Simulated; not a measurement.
# RuW3: the cost of one run

Method: DFT r2SCAN, scalar-relativistic, plane waves, PAW.

3 further runs of the same task are left out: 1 that didn't finish, 2 set aside as unsound or not needed.

### Step 1. The structure to begin with

Symmetry: Fm-3m, No. 225, cubic system. Conventional cell: a = 6.429 Å, b = 6.429 Å, c = 6.429 Å, α = 90.00°, β = 90.00°, γ = 90.00°. Ta (site symmetry -43m) is surrounded by 4 Ta at 2.78 Å and 4 Ru at 2.78 Å. Around Ta (site symmetry m-3m) lie 8 Ta at 2.78 Å. Around Ru (site symmetry m-3m) lie 8 Ta at 2.78 Å.

Coordinates:

```xyz
4
Lattice="0.0000 3.2145 3.2145 3.2145 0.0000 3.2145 3.2145 3.2145 0.0000" Properties=species:S:1:pos:R:3 pbc="T T T"
Ta    1.6073    1.6073    1.6073
Ta    4.8218    4.8218    4.8218
Ta    3.2145    3.2145    3.2145
Ru    0.0000    0.0000    0.0000
```

It goes back to an entry of the Materials Project, which need not be the stable form.

It is the result of an earlier relaxation at this level (volume 16.61 Å³/atom; gap on the mesh: none (metal)).

### Step 2. The substitution Ta → W

RuW3 starts from the relaxed positions of Ta3Ru, with all lengths scaled by 0.975, a guess from tabulated radii.

### Step 3. Probe: one point at the start (RuW3)

input.yaml

```yaml
crystal:
  lattice:
    - [0.0, 3.1326201135, 3.1326201135]
    - [3.1326201135, 0.0, 3.1326201135]
    - [3.1326201135, 3.1326201135, 0.0]
  atoms:
    - { symbol: W, position: [0.25, 0.25, 0.25] }
    - { symbol: W, position: [0.75, 0.75, 0.75] }
    - { symbol: W, position: [0.5, 0.5, 0.5] }
    - { symbol: Ru, position: [0.0, 0.0, 0.0] }
basis:
  ecutwfc: 500
kpoints:
  mp_grid: { grid: [6, 6, 6] }
hamiltonian:
  xc: r2scan
scf:
  occupations: { method: gaussian, width: 0.1 }
output:
  forces: true
  stress: true
  eigenvalues: true
```

Run with:

```
$ dft run input.yaml --threads 1 --pin off --max-ram 2560MiB --backend cpu --events-out ev --progress --plain --runs-dir out
```

**Question.** How long does this run take on 1 thread of Intel Xeon 6975P-C (Granite Rapids), shared host, and how much memory does it need?

About 3.5 s, with a peak of 0.6 GiB.
